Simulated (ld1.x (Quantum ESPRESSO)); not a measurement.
**A TM potential for bismuth, from input to tests**

Aim: build the potential from the settings below, then test how well it stands in for the atom: other configurations, scattering, ghost states and the plane-wave cutoff that it needs.

Program: ld1.x (Quantum ESPRESSO) 7.5. Reference atom: PBEsol, scalar-relativistic, spherical and spin-unpolarised. All values are calculated.

## 1. The design

Typed settings, in words:

| Item | Value |
| --- | --- |
| element | bismuth (Bi, Z = 83) |
| type | norm-conserving Troullier–Martins (Kleinman–Bylander form) |
| frozen core | [Xe] 4f14 5d10 |
| valence charge | 5 |
| reference configuration | 6s2 6p0 (charge +3) |
| partial waves | 6s (bound): rc 1.95 bohr; 6p (bound, empty): rc 2.00 bohr; 6d channel at 0.15 Ry: rc 1.75 bohr |
| local potential | all-electron potential smoothed inside 1.60 bohr (lloc = -1) |
| core correction | Bessel-smoothed model core inside 1.65 bohr |

The nodes and maxima of the atom's own shells, from an earlier all-electron run, set the scale for the radii.

All-electron outer shells of the reference configuration (PBEsol, scalar-relativistic, ld1.x):

```csv
shell,level (eV),outermost node (bohr),outermost maximum (bohr)
6s,-40.09,0.98,1.81
6p,-27.59,1.13,2.21
6d,-15.09,1.50,3.22
5f,-10.77,0.58,3.06
```

## 2. Generation

The input, Bi.in:

```
 &input
   title='Bi', zed=83., rel=1, dft='PBESOL', iswitch=3,
   config='[Xe] 4f14 5d10 6s2 6p0 6d-2',
   nld=3, rlderiv=2.20, eminld=-5.0, emaxld=5.0, deld=0.02
 /
 &inputp
   pseudotype=2, tm=.true., lloc=-1, rcloc=1.60,
   nlcc=.true., new_core_ps=.true., rcore=1.65,
   file_pseudopw='Bi.UPF', file_wfcaegen='ae.wfc', file_wfcncgen='nc.wfc', file_beta='beta', file_chi='chi'
 /
3
6S  1  0   2.00   0.00  1.95  1.95  0.0
6P  2  1   0.00   0.00  2.00  2.00  0.0
6D  3  2  -2.00   0.15  1.75  1.75  0.0
 &test
   configts(1)='6s2 6p0'
 /
```

The run is started by

```console
$ ld1.x < Bi.in > Bi.out
```

Output in Bi.out (without the banner and most projector matrices):

```text
     Program LD1 v.7.5
     --------------------------- All-electron run ----------------------------

     Bi
     scalar relativistic calculation

     atomic number is 83.00
     dft =PBESOL   lsd =0 sic =0 latt =0  beta=0.20 tr2=1.0E-14
     Exchange-correlation= PBESOL
                           (   1   4  10   8   0   0   0)
     mesh =1283 r(mesh) = 100.09897 a.u. xmin = -7.00 dx = 0.01250
     1 Ry =  13.60569312 eV, c = 137.03599908

     n l     nl                  e(Ry)          e(Ha)          e(eV)
     1 0     1S 1( 2.00)     -6665.3205     -3332.6602    -90686.3047
     2 0     2S 1( 2.00)     -1199.2880      -599.6440    -16317.1450
     2 1     2P 1( 6.00)     -1026.0707      -513.0353    -13960.4026
     3 0     3S 1( 2.00)      -291.0515      -145.5258     -3959.9578
     3 1     3P 1( 6.00)      -241.5812      -120.7906     -3286.8803
     4 0     4S 1( 2.00)       -68.3717       -34.1858      -930.2440
     4 1     4P 1( 6.00)       -52.1659       -26.0829      -709.7530
     3 2     3D 1(10.00)      -191.9430       -95.9715     -2611.5178
     5 0     5S 1( 2.00)       -13.6599        -6.8300      -185.8528
     5 1     5P 1( 6.00)        -9.1025        -4.5512      -123.8455
     4 2     4D 1(10.00)       -33.6645       -16.8322      -458.0282
     4 3     4F 1(14.00)       -13.2873        -6.6437      -180.7833
     5 2     5D 1(10.00)        -4.0309        -2.0154       -54.8427
     6 0     6S 1( 2.00)        -2.9463        -1.4731       -40.0858
     6 1     6P 1( 0.00)        -2.0280        -1.0140       -27.5925

     final scf error:  1.2E-15 reached in  21 iterations

     Etot =  -43046.717493 Ry,  -21523.358746 Ha, -585680.428158 eV

     Ekin =   48843.732076 Ry,   24421.866038 Ha,  664552.829604 eV
     Encl = -107470.187565 Ry,  -53735.093782 Ha,-1462206.391873 eV
     Eh   =   16355.925109 Ry,    8177.962555 Ha,  222533.697778 eV
     Exc  =    -776.187113 Ry,    -388.093557 Ha,  -10560.563667 eV

     normalization and overlap integrals

     s(1S/1S) =  1.000000  <r> =   0.0158  <r2> =    0.0003  r(max) =   0.0096
     s(2S/2S) =  1.000000  <r> =   0.0665  <r2> =    0.0052  r(max) =   0.0561
     s(2P/2P) =  1.000000  <r> =   0.0606  <r2> =    0.0045  r(max) =   0.0471
     s(3S/3S) =  1.000000  <r> =   0.1716  <r2> =    0.0337  r(max) =   0.1582
     s(3P/3P) =  1.000000  <r> =   0.1738  <r2> =    0.0350  r(max) =   0.1582
     s(4S/4S) =  1.000000  <r> =   0.3771  <r2> =    0.1604  r(max) =   0.3565
     s(4P/4P) =  1.000000  <r> =   0.4027  <r2> =    0.1842  r(max) =   0.3748
     s(3D/3D) =  1.000000  <r> =   0.1575  <r2> =    0.0290  r(max) =   0.1295
     s(5S/5S) =  1.000000  <r> =   0.8304  <r2> =    0.7722  r(max) =   0.7739
     s(5P/5P) =  1.000000  <r> =   0.9473  <r2> =    1.0110  r(max) =   0.8553
     s(4D/4D) =  1.000000  <r> =   0.4226  <r2> =    0.2060  r(max) =   0.3795
     s(4F/4F) =  1.000000  <r> =   0.4410  <r2> =    0.2321  r(max) =   0.3434
     s(5D/5D) =  1.000000  <r> =   1.2187  <r2> =    1.7092  r(max) =   1.0316
     s(6S/6S) =  1.000000  <r> =   2.0076  <r2> =    4.5007  r(max) =   1.8106
     s(6P/6P) =  1.000000  <r> =   2.4686  <r2> =    6.8188  r(max) =   2.2115

     ------------------------ End of All-electron run ------------------------

     --------------------- Generating NC pseudopotential ---------------------

      Generating local potential from pseudized AE potential:
      Matching radius rcloc =   1.6000

      Local pseudo, rcloc= 1.618 Estimated cut-off energy=     9.03 Ry

      Computing core charge for nlcc:

       r > 1.66 : true rho core
      Core charge pseudized with two Bessel functions
      Integrated core pseudo-charge :  19.20

      Wfc   6S  rcut= 1.927  Using Troullier-Martins method

      Wfc   6P  rcut= 1.976  Using Troullier-Martins method

      Wfc   6D  rcut= 1.744  Using Troullier-Martins method

     ------------------- End of pseudopotential generation -------------------

     [... the all-electron block is printed once more ...]


     Computing logarithmic derivative in   2.19774
     Computing logarithmic derivative in   2.19774
     Computing the partial wave expansion
     R is outside the sphere for l=    0 j= 0.00
     R is outside the sphere for l=    1 j= 0.00
     R is outside the sphere for l=    2 j= 0.00

     ---------------------- Testing the pseudopotential ----------------------

     Bi
     scalar relativistic calculation

     atomic number is 83.00   valence charge is  5.00
     dft =PBESOL   lsd =0 sic =0 latt =0  beta=0.20 tr2=1.0E-14
     mesh =1283 r(mesh) = 100.09897 xmin = -7.00 dx = 0.01250

     n l     nl             e AE (Ry)        e PS (Ry)    De AE-PS (Ry)
     1 0     6S   1( 2.00)       -2.94625       -2.94626        0.00001
     2 1     6P   1( 0.00)       -2.02801       -2.02801       -0.00000

     eps = 8.0E-15  iter =  4

     Etot =  -43046.717493 Ry,  -21523.358746 Ha, -585680.428158 eV
     Etotps =   -41.263695 Ry,     -20.631848 Ha,    -561.421176 eV

     Ekin =       1.576376 Ry,       0.788188 Ha,      21.447688 eV
     Encl =     -11.554489 Ry,      -5.777244 Ha,    -157.206825 eV
     Ehrt =       1.781057 Ry,       0.890529 Ha,      24.232520 eV
     Ecxc =     -35.615519 Ry,     -17.807759 Ha,    -484.573816 eV
     (Ecc =     -33.698722 Ry,     -16.849361 Ha,    -458.494471 eV)
     Epseu=       2.548878 Ry,       1.274439 Ha,      34.679258 eV

     ---------------------- End of pseudopotential test ----------------------
```

It took 2.7 s on 1 thread of Neoverse-V2, shared host. This counts the later configuration tests of the new file too.

All-electron and pseudo partial waves u(r) = r·R(r), from the program's wave files:

```csv
r (bohr),6s AE,6s PS
0.100,-0.1502,0.0142
0.200,0.0449,0.0294
0.300,0.2894,0.0469
0.400,0.0874,0.0679
0.500,-0.2196,0.0939
0.600,-0.4069,0.1265
0.700,-0.4321,0.1675
0.800,-0.3319,0.2185
0.900,-0.1602,0.2805
1.000,0.0383,0.3533
1.100,0.2334,0.4351
1.200,0.4073,0.5221
1.300,0.5517,0.6087
1.400,0.6644,0.6882
1.500,0.7466,0.7544
1.600,0.8009,0.8027
1.700,0.8313,0.8315
1.800,0.8414,0.8414
1.900,0.8354,0.8354
2.000,0.8164,0.8164
2.100,0.7876,0.7876
2.200,0.7516,0.7516
2.300,0.7107,0.7107
2.400,0.6666,0.6666
2.500,0.6210,0.6210
2.600,0.5750,0.5750
```

(Part 1 of 2 ends here.)
